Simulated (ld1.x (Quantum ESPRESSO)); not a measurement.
# An ultrasoft potential for Sm, from input to tests

Aim: build the potential from the settings below, then test how well it stands in for the atom: other configurations, scattering, ghost states and the plane-wave cutoff that it needs.

Method: ld1.x (Quantum ESPRESSO) 7.5, LDA (PW92), scalar-relativistic.

### Step 1. Starting point

Typed settings, in words:

| Item | Value |
| --- | --- |
| element | samarium (Sm, Z = 62) |
| type | ultrasoft |
| frozen core | [Kr] 4d10 |
| valence charge | 16 |
| reference configuration | 4f6 5s2 5p6 5d0 6s2 6p0 |
| partial waves | 5s (bound): rcut 1.80, rcutus 2.10 bohr; 6s (bound): rcut 1.80, rcutus 2.10 bohr; 5p (bound): rcut 2.95, rcutus 3.20 bohr; 6p (bound, empty): rcut 2.95, rcutus 3.20 bohr; 5d (bound, empty): rcut 2.35, rcutus 2.80 bohr; 5d channel at 0.55 Ry: rcut 2.35, rcutus 2.80 bohr; 4f (bound): rcut 1.30, rcutus 1.45 bohr; 4f channel at 3.05 Ry: rcut 1.30, rcutus 1.45 bohr |
| local potential | all-electron potential smoothed inside 1.75 bohr (lloc = -1) |
| core correction | not asked for |
| augmentation charge | PSQ, radius 0.90 bohr |

### Step 2. Generating the potential

File Sm.in:

```
 &input
   title='Sm', zed=62., rel=1, dft='PW', iswitch=3,
   config='[Xe] 4f6 5d0 6s2 6p0',
   nld=4, rlderiv=3.50, eminld=-5.0, emaxld=5.0, deld=0.02
 /
 &inputp
   pseudotype=3, tm=.true., lloc=-1, rcloc=1.75,
   nlcc=.false.,
   which_augfun='PSQ', rmatch_augfun=0.90,
   file_pseudopw='Sm.UPF', file_wfcaegen='ae.wfc', file_wfcncgen='nc.wfc', file_beta='beta', file_chi='chi', file_wfcusgen='us.wfc'
 /
8
5S  1  0   2.00   0.00  1.80  2.10  0.0
6S  2  0   2.00   0.00  1.80  2.10  0.0
5P  2  1   6.00   0.00  2.95  3.20  0.0
6P  3  1   0.00   0.00  2.95  3.20  0.0
5D  3  2   0.00   0.00  2.35  2.80  0.0
5D  3  2   0.00   0.55  2.35  2.80  0.0
4F  4  3   6.00   0.00  1.30  1.45  0.0
4F  4  3   0.00   3.05  1.30  1.45  0.0
 &test
   configts(1)='4f6 5s2 5p6 5d0 6s2 6p0'
 /
```

Started as:

```
ld1.x < Sm.in > Sm.out
```

What the program wrote to Sm.out (without the banner and most projector matrices):

```text
     Program LD1 v.7.5
     --------------------------- All-electron run ----------------------------

     Sm
     scalar relativistic calculation

     atomic number is 62.00
     dft =PW   lsd =0 sic =0 latt =0  beta=0.20 tr2=1.0E-14
     Exchange-correlation= PW
                           (   1   4   0   0   0   0   0)
     mesh =1259 r(mesh) =  99.27220 a.u. xmin = -7.00 dx = 0.01250
     1 Ry =  13.60569312 eV, c = 137.03599908

     n l     nl                  e(Ry)          e(Ha)          e(eV)
     1 0     1S 1( 2.00)     -3427.6027     -1713.8014    -46634.9109
     2 0     2S 1( 2.00)      -560.1818      -280.0909     -7621.6614
     2 1     2P 1( 6.00)      -499.9238      -249.9619     -6801.8101
     3 0     3S 1( 2.00)      -122.6938       -61.3469     -1669.3342
     3 1     3P 1( 6.00)      -103.8567       -51.9284     -1413.0428
     4 0     4S 1( 2.00)       -24.3427       -12.1714      -331.1996
     4 1     4P 1( 6.00)       -18.1484        -9.0742      -246.9209
     3 2     3D 1(10.00)       -78.2968       -39.1484     -1065.2823
     5 0     5S 1( 2.00)        -3.1893        -1.5947       -43.3931
     5 1     5P 1( 6.00)        -1.7142        -0.8571       -23.3234
     4 2     4D 1(10.00)        -9.4573        -4.7287      -128.6736
     4 3     4F 1( 6.00)        -0.1960        -0.0980        -2.6673
     5 2     5D 1( 0.00)        -0.1347        -0.0674        -1.8328
     6 0     6S 1( 2.00)        -0.2735        -0.1368        -3.7214
     6 1     6P 1( 0.00)        -0.0922        -0.0461        -1.2550

     final scf error:  6.2E-15 reached in  29 iterations

     Etot =  -20839.994721 Ry,  -10419.997361 Ha, -283542.572859 eV

     Ekin =   22272.829290 Ry,   11136.414645 Ha,  303037.280302 eV
     Encl =  -50748.692257 Ry,  -25374.346129 Ha, -690471.133245 eV
     Eh   =    8091.892247 Ry,    4045.946123 Ha,  110095.802692 eV
     Exc  =    -456.024001 Ry,    -228.012000 Ha,   -6204.522608 eV

     normalization and overlap integrals

     s(1S/1S) =  1.000000  <r> =   0.0228  <r2> =    0.0007  r(max) =   0.0144
     s(2S/2S) =  1.000000  <r> =   0.0971  <r2> =    0.0111  r(max) =   0.0819
     s(2P/2P) =  1.000000  <r> =   0.0855  <r2> =    0.0089  r(max) =   0.0662
     s(3S/3S) =  1.000000  <r> =   0.2552  <r2> =    0.0744  r(max) =   0.2341
     s(3P/3P) =  1.000000  <r> =   0.2535  <r2> =    0.0745  r(max) =   0.2283
     s(4S/4S) =  1.000000  <r> =   0.5794  <r2> =    0.3791  r(max) =   0.5408
     s(4P/4P) =  1.000000  <r> =   0.6136  <r2> =    0.4284  r(max) =   0.5615
     s(3D/3D) =  1.000000  <r> =   0.2311  <r2> =    0.0628  r(max) =   0.1869
     s(5S/5S) =  1.000000  <r> =   1.4085  <r2> =    2.2350  r(max) =   1.2654
     s(5P/5P) =  1.000000  <r> =   1.6629  <r2> =    3.1514  r(max) =   1.4339
     s(4D/4D) =  1.000000  <r> =   0.6710  <r2> =    0.5229  r(max) =   0.5903
     s(4F/4F) =  1.000001  <r> =   1.0180  <r2> =    1.4665  r(max) =   0.6129
     s(5D/5D) =  1.000000  <r> =   3.2915  <r2> =   13.5869  r(max) =   2.1932
     s(6S/6S) =  1.000000  <r> =   4.2610  <r2> =   20.6451  r(max) =   3.6160
     s(6P/6P) =  1.000000  <r> =   5.9583  <r2> =   40.7716  r(max) =   4.9425

     ------------------------ End of All-electron run ------------------------

     --------------------- Generating US pseudopotential ---------------------

      Generating local potential from pseudized AE potential:
      Matching radius rcloc =   1.7500

      Local pseudo, rcloc= 1.730 Estimated cut-off energy=     8.33 Ry
      Wfc-us  5S rcutus= 2.112  Estimated cut-off energy=    12.12 Ry
      Wfc-us  6S rcutus= 2.112  Estimated cut-off energy=    23.90 Ry
      Wfc-us  5P rcutus= 3.231  Estimated cut-off energy=     8.45 Ry
      Wfc-us  6P rcutus= 3.231  Estimated cut-off energy=    15.89 Ry
      Wfc-us  5D rcutus= 2.781  Estimated cut-off energy=    14.59 Ry
      Wfc-us  5D rcutus= 2.781  Estimated cut-off energy=    17.66 Ry
      Wfc-us  4F rcutus= 1.452  Estimated cut-off energy=    75.10 Ry
      Wfc-us  4F rcutus= 1.452  Estimated cut-off energy=    63.98 Ry

     Q pseudized with Bessel functions
     Expected ecutrho=     723.8743 due to l1=  2   l2=  3

     ------------------- End of pseudopotential generation -------------------

     [... the all-electron block is printed once more ...]


     Computing logarithmic derivative in   3.50481
     Computing logarithmic derivative in   3.50481
     Computing the partial wave expansion
     R is outside the sphere for l=    0 j= 0.00
     R is outside the sphere for l=    0 j= 0.00
     R is outside the sphere for l=    1 j= 0.00
     R is outside the sphere for l=    1 j= 0.00
     R is outside the sphere for l=    2 j= 0.00
     R is outside the sphere for l=    2 j= 0.00
     R is outside the sphere for l=    3 j= 0.00
     R is outside the sphere for l=    3 j= 0.00

     ---------------------- Testing the pseudopotential ----------------------

     Sm
     scalar relativistic calculation

     atomic number is 62.00   valence charge is 16.00
     dft =PW   lsd =0 sic =0 latt =0  beta=0.20 tr2=1.0E-14
     mesh =1259 r(mesh) =  99.27220 xmin = -7.00 dx = 0.01250

     n l     nl             e AE (Ry)        e PS (Ry)    De AE-PS (Ry)
     4 3     4F   1( 6.00)       -0.19604       -0.19573       -0.00031
     1 0     5S   1( 2.00)       -3.18934       -3.18914       -0.00020
     2 1     5P   1( 6.00)       -1.71424       -1.71408       -0.00015
     3 2     5D   1( 0.00)       -0.13471       -0.13466       -0.00005
     2 0     6S   1( 2.00)       -0.27352       -0.27350       -0.00002
     3 1     6P   1( 0.00)       -0.09224       -0.09223       -0.00001

     eps = 6.2E-15  iter =  8

     Etot =  -20839.994721 Ry,  -10419.997361 Ha, -283542.572859 eV
     Etotps =  -163.629711 Ry,     -81.814856 Ha,   -2226.295636 eV

     Ekin =      44.058258 Ry,      22.029129 Ha,     599.443140 eV
     Encl =    -388.201246 Ry,    -194.100623 Ha,   -5281.747025 eV
     Ehrt =     151.060544 Ry,      75.530272 Ha,    2055.283403 eV
     Ecxc =     -18.615589 Ry,      -9.307795 Ha,    -253.277991 eV
     Epseu=      48.068322 Ry,      24.034161 Ha,     654.002838 eV

     ---------------------- End of pseudopotential test ----------------------
```

It took 1.9 s on 1 thread of Neoverse-V1, shared host. This counts the later configuration tests of the new file too.

Partial waves on a coarse radial grid (AE all-electron, PS pseudo):

```csv
r (bohr),6s AE,6s PS,4f AE,4f PS
0.160,-0.0920,-0.1474,0.1993,0.0025
0.320,0.0514,-0.2768,0.6748,0.0351
0.480,0.1523,-0.3734,0.9488,0.1431
0.640,0.0308,-0.4278,1.0012,0.3319
0.800,-0.1283,-0.4376,0.9424,0.5408
0.960,-0.2280,-0.4066,0.8440,0.6807
1.120,-0.2529,-0.3431,0.7392,0.7042
1.280,-0.2193,-0.2577,0.6411,0.6400
1.440,-0.1485,-0.1607,0.5541,0.5541
1.600,-0.0587,-0.0604,0.4789,0.4789
1.760,0.0370,0.0378,0.4146,0.4146
1.920,0.1303,0.1306,0.3599,0.3599
2.080,0.2161,0.2161,0.3135,0.3135
2.240,0.2920,0.2920,0.2740,0.2740
2.400,0.3569,0.3569,0.2404,0.2404
2.560,0.4107,0.4107,0.2118,0.2118
2.720,0.4541,0.4541,0.1872,0.1872
2.880,0.4879,0.4879,0.1660,0.1660
3.040,0.5131,0.5131,0.1478,0.1478
3.200,0.5306,0.5306,0.1320,0.1320
3.360,0.5415,0.5415,0.1182,0.1182
3.520,0.5466,0.5466,0.1062,0.1062
3.680,0.5468,0.5468,0.0956,0.0956
3.840,0.5428,0.5428,0.0863,0.0863
4.000,0.5352,0.5352,0.0780,0.0780
4.160,0.5248,0.5248,0.0707,0.0707
```

### Step 3. Transferability test

File Sm.test.in:

```
 &input
   title='Sm', zed=62., rel=1, dft='PW', iswitch=2,
   config='[Xe] 4f6 5d0 6s2 6p0'
 /
 &test
   file_pseudo='Sm.UPF', nconf=10,
   configts(1)='4f6 5s2 5p6 5d0 6s2 6p0',
   configts(2)='4f6 5s2 5p6 5d0 6s1 6p0',
   configts(3)='4f6 5s2 5p6 5d0 6s0 6p0',
   configts(4)='4f5 5s2 5p6 5d0 6s0 6p0',
   configts(5)='4f6 5s1 5p6 5d0 6s2 6p0',
   configts(6)='4f7 5s2 5p6 5d0 6s0 6p0',
   configts(7)='4f5 5s2 5p6 5d1 6s1 6p0',
   configts(8)='4f4 5s2 5p6 5d0 6s0 6p0',
   configts(9)='4f6 5s2 5p6 5d0 6s2 6p0', lsdts(9)=1,
   configts(10)='4f6 5s2 5p6 5d0 6s1 6p0', lsdts(10)=1
 /
```

Started as:

```
ld1.x < Sm.test.in > Sm.test.out
```

Sm.test.out, the pseudopotential blocks:

```text
     ---------------------- Testing the pseudopotential ----------------------

     Sm
     scalar relativistic calculation

     atomic number is 62.00   valence charge is 16.00
     dft =PW   lsd =0 sic =0 latt =0  beta=0.20 tr2=1.0E-14
     mesh =1259 r(mesh) =  99.27220 xmin = -7.00 dx = 0.01250

     n l     nl             e AE (Ry)        e PS (Ry)    De AE-PS (Ry)
     4 3     4F   1( 6.00)       -0.19604       -0.19573       -0.00031
     1 0     5S   1( 2.00)       -3.18934       -3.18914       -0.00020
     2 1     5P   1( 6.00)       -1.71424       -1.71408       -0.00015
     3 2     5D   1( 0.00)       -0.13471       -0.13466       -0.00005
     2 0     6S   1( 2.00)       -0.27352       -0.27350       -0.00002
     3 1     6P   1( 0.00)       -0.09224       -0.09223       -0.00001

     eps = 6.1E-15  iter =  8

     Etot =  -20839.994721 Ry,  -10419.997360 Ha, -283542.572858 eV
     Etotps =  -163.629711 Ry,     -81.814856 Ha,   -2226.295636 eV

     Ekin =      44.058258 Ry,      22.029129 Ha,     599.443140 eV
     Encl =    -388.201246 Ry,    -194.100623 Ha,   -5281.747025 eV
     Ehrt =     151.060544 Ry,      75.530272 Ha,    2055.283403 eV
     Ecxc =     -18.615589 Ry,      -9.307795 Ha,    -253.277991 eV
     Epseu=      48.068322 Ry,      24.034161 Ha,     654.002838 eV

     ---------------------- End of pseudopotential test ----------------------

     ---------------------- Testing the pseudopotential ----------------------

     Sm
     [...]
     n l     nl             e AE (Ry)        e PS (Ry)    De AE-PS (Ry)
     4 3     4F   1( 6.00)       -0.64991       -0.65921        0.00930  !
     1 0     5S   1( 2.00)       -3.64799       -3.65414        0.00615  !
     2 1     5P   1( 6.00)       -2.17118       -2.17619        0.00501  !
     3 2     5D   1( 0.00)       -0.54655       -0.54835        0.00180
     2 0     6S   1( 1.00)       -0.63774       -0.63817        0.00043
     3 1     6P   1( 0.00)       -0.40041       -0.40183        0.00142

     eps = 8.8E-15  iter = 17

     Etot =  -20839.543001 Ry,  -10419.771500 Ha, -283536.426893 eV
     Etotps =  -163.177708 Ry,     -81.588854 Ha,   -2220.145821 eV
     dEtot_ae =       0.451720 Ry
     dEtot_ps =       0.452003 Ry,   Delta E=      -0.000283 Ry

     [...]
     ---------------------- End of pseudopotential test ----------------------

     ---------------------- Testing the pseudopotential ----------------------

     Sm
     [...]
     n l     nl             e AE (Ry)        e PS (Ry)    De AE-PS (Ry)
     4 3     4F   1( 6.00)       -1.17610       -1.21683        0.04073  !
     1 0     5S   1( 2.00)       -4.18038       -4.20853        0.02815  !
     2 1     5P   1( 6.00)       -2.69903       -2.72198        0.02295  !
     3 2     5D   1( 0.00)       -1.01256       -1.02333        0.01077  !
     2 0     6S   1( 0.00)       -1.01339       -1.01632        0.00293
     3 1     6P   1( 0.00)       -0.71104       -0.72486        0.01382  !

     eps = 6.9E-15  iter = 13

     Etot =  -20838.713284 Ry,  -10419.356642 Ha, -283525.138017 eV
     Etotps =  -162.346225 Ry,     -81.173112 Ha,   -2208.832916 eV
     dEtot_ae =       1.281437 Ry
     dEtot_ps =       1.283486 Ry,   Delta E=      -0.002049 Ry

     [...]
     ---------------------- End of pseudopotential test ----------------------
```

7 tests gave no usable energy difference (4f5 5s2 5p6 5d0 6s0 6p0; 4f6 5s1 5p6 5d0 6s2 6p0; 4f7 5s2 5p6 5d0 6s0 6p0; 4f5 5s2 5p6 5d1 6s1 6p0; others); the test run stopped with "negative rho".

The tests as a table, with energies relative to 4f6 5s2 5p6 5d0 6s2 6p0.

```tsv
valence configuration	charge	ΔE all-electron (eV)	error AE − PS (meV)
4f6 5s2 5p6 5d0 6s1 6p0	+1	6.146	-3.9
4f6 5s2 5p6 5d0 6s0 6p0	+2	17.435	-28
```

### Step 4. Scattering by logarithmic derivatives

Taken from the files of the generation run. The phase is arctan(r·u′/u) with u = r·R, unwrapped, with energies in Ry. A pole is an energy at which the radial function vanishes at the test radius. The pseudo phase is shifted by a multiple of π to meet the all-electron one at the reference energy. Levels narrower than the energy grid can be missing from the poles. Left out: s, p, where the overlap operator is not positive , so their phases aren't trusted. The last column is the largest difference on the grid between −1 and +1 Ry.

| channel | radius (bohr) | reference (Ry) | poles AE | poles PS | window around the reference with phases within 0.05 rad (Ry) | largest difference near zero (rad) |
| --- | --- | --- | --- | --- | --- | --- |
| d | 3.50 | -0.13 | 0.31, 3.94 | 0.31, 3.79 | below 4.8 | 0.000 |
| f | 3.50 | -0.20 | -0.18, 2.44 | -0.18, 2.44 | the whole range | 0.002 |

Phases (rad) along the scan:

```csv
E (Ry),f AE,f PS,d AE,d PS
-5.00,1.449,1.449,1.442,1.442
-4.48,1.442,1.442,1.434,1.434
-3.96,1.435,1.435,1.425,1.425
-3.44,1.426,1.426,1.414,1.414
-2.92,1.416,1.416,1.399,1.399
-2.40,1.402,1.402,1.380,1.380
-1.88,1.385,1.385,1.352,1.352
-1.36,1.360,1.360,1.305,1.305
-0.84,1.321,1.321,1.200,1.200
-0.32,1.201,1.201,0.545,0.545
0.20,-1.941,-1.940,-1.494,-1.494
0.72,-2.283,-2.282,-1.734,-1.734
1.24,-3.812,-3.811,-1.955,-1.955
1.76,-4.504,-4.504,-2.843,-2.863
2.28,-4.678,-4.678,-4.273,-4.288
2.80,-4.779,-4.779,-4.544,-4.554
3.32,-4.889,-4.889,-4.644,-4.655
3.84,-5.156,-5.155,-4.703,-4.718
4.36,-6.880,-6.867,-4.749,-4.776
4.88,-7.602,-7.598,-4.797,-4.856
```

### Step 5. Cutoff and ghost test in a Bessel basis

A separate test, outside the generator: the pseudo-atom's Hamiltonian at the reference potential is diagonalised in spherical Bessel functions j_l(qr) that vanish at 20 bohr, with q² up to the cutoff.

No cutoffs are read. The overlap operator is not positive in s, p (lowest eigenvalue -1.309), so the test is not defined there. The ghost test is not conclusive.

### Step 6. Results

```
                                                quantity                                                    value
                                                 cutoffs                                           not determined
                                            bound ghosts                                           not determined
                            largest test error (AE − PS)  -28 meV, for 4f6 5s2 5p6 5d0 6s0 6p0 (7 tests unsolved)
largest phase difference near zero energy, channels read                                                0.002 rad
         lowest eigenvalue of the overlap (Bessel basis)                                               -1.309 (s)
               density cutoff estimated by the generator                                                   724 Ry
```

The overlap operator is not positive definite in s, p, so a plane-wave run would break down once the basis is large enough. The worst unpolarised test, 4f6 5s2 5p6 5d0 6s0 6p0, is off by 28 meV on 17.4 eV; by total energies transferability rates as fair where solved. The test run broke off, so later configurations gave nothing; the verdict rests on few tests. No cutoffs are read. Ghosts could not be judged. Near zero energy the phases of the channels with partial waves that could be evaluated agree within 0.002 rad. All of this concerns the isolated atom, not yet a solid.
